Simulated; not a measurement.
Debugging a ladder of methods at one geometry of H6O2SSi2, SMILES O[SiH2][SiH](O)S (the DFT code, driven from Python).

Script `methods_h6o2ssi2.py`:
```python
# -*- coding: utf-8 -*-
"""One geometry of H6O2SSi2, method by method."""

from dataclasses import dataclass
from pathlib import Path
import warnings

import dft as az
import numpy as np


@dataclass(frozen=True)
class Options:
    basis: str = "cc-pVDZ"
    kmesh: tuple[int, ...] = (2, 2, 2)


cfg = Options()

GEOMETRY = """
O    -0.55770    1.63250    1.35050
Si    0.76540    0.80920    0.97190
Si    0.28700   -0.81170   -0.66730
O    -0.30500   -0.12040   -2.00380
S    -1.11110   -2.24880    0.03130
H    -0.89850    2.32920    0.66400
H     1.31020    0.18710    2.22000
H     1.81390    1.79550    0.45800
H     1.54860   -1.51560   -1.03580
H    -0.81290   -0.76010   -2.57340
H    -1.97450   -1.35380    0.60530
"""

warnings.simplefilter("ignore", az.DeckWarning)

molecule = az.Crystal.molecule()
for line in GEOMETRY.strip().splitlines():
    symbol, *xyz = line.split()
    molecule = molecule.atom(symbol, [float(v) for v in xyz])

calc = molecule.calculation()
calc = calc.basis(gaussian=cfg.basis)
calc = calc.kpoints(*cfg.kmesh)

print("functional    E (Ha)        dipole (D)   HOMO (eV)  LUMO (eV)")
for name in ["r2scan", "pbe", "pbe0", "b3lyp", "revpbe", "blyp"]:
    report = calc.functional(name).forces().orbitals().run(threads=1, runs_dir="runs").report
    lines = Path(report["orbitals_path"]).read_text().splitlines()
    field_of = lambda key: [line.split("=")[1].strip() for line in lines if line.startswith(key)]
    orbitals = [(27.211386 * float(e), s, float(n)) for e, s, n in zip(field_of("Ene="), field_of("Spin="), field_of("Occup="))]
    homo = max(e for e, _, n in orbitals if n > 0.5)
    lumo = min(e for e, _, n in orbitals if n < 0.5)
    dipole = 4.803205 * np.linalg.norm(report["charge_distribution"]["dipole_moment_e_ang"])
    print(f"{name:10s} {report['free_energy_ev'] / 27.211386246:14.6f} {dipole:9.3f} {homo:11.3f} {lumo:10.3f}")
```

```console
$ python methods_h6o2ssi2.py
functional    E (Ha)        dipole (D)   HOMO (eV)  LUMO (eV)
Traceback (most recent call last):
  File "methods_h6o2ssi2.py", line 47, in <module>
    report = calc.functional(name).forces().orbitals().run(threads=1, runs_dir="runs").report
             ~~~~~~~~~~~~~~~~~~~~~~~~~~~~~~~~~~~~~~~~~~~~~^^^^^^^^^^^^^^^^^^^^^^^^^^^^
  ...
dft.RefusalError: invalid value for `basis.gaussian`: such a run doesn't read kpoints; remove what it names
$ echo $?
1
```
(Library frames cut from the traceback.)

Find the fault and give the corrected script.

The fault: a molecule in a Gaussian basis takes no k-points. The change:

```diff
--- before
+++ after
@@ -14,3 +14,2 @@
     basis: str = "cc-pVDZ"
-    kmesh: tuple[int, ...] = (2, 2, 2)
 
@@ -40,5 +39,3 @@
 
-calc = molecule.calculation()
-calc = calc.basis(gaussian=cfg.basis)
-calc = calc.kpoints(*cfg.kmesh)
+calc = molecule.calculation().basis(gaussian=cfg.basis)
```

With that change:

Output of `python methods_h6o2ssi2.py`:
```text
functional    E (Ha)        dipole (D)   HOMO (eV)  LUMO (eV)
r2scan       -1131.166105     1.951      -6.239     -0.795
pbe          -1130.677103     1.921      -5.907     -1.124
pbe0         -1130.776174     1.865      -7.172     -0.267
b3lyp        -1131.372417     1.831      -6.918     -0.453
revpbe       -1131.068012     1.922      -5.883     -1.027
blyp         -1131.260180     1.872      -5.740     -0.973
```

Total energies depend on the basis set; only differences at equal settings carry meaning. The geometry is a force-field or estimated start, not a minimum of this method, and the basis set is short of its limit. A lower total doesn't mark the better method: functionals have no common bound, and MP2 and coupled cluster aren't variational. b3lyp holds the VWN-RPA fit, as in Gaussian; the form of ORCA and Turbomole is b3lyp5. Levels such as HOMO and LUMO are orbital energies: with these approximate functionals they aren't the ionisation energy and electron affinity, and their gap isn't the fundamental gap. For Al to Cl the sets with a tight d function, cc-pV(X+d)Z, are usual. Hardware and time: 20 s on 1 thread of Intel(R) Xeon(R) Processor @ 2.30GHz (shared host), peak memory 0.39 GiB.
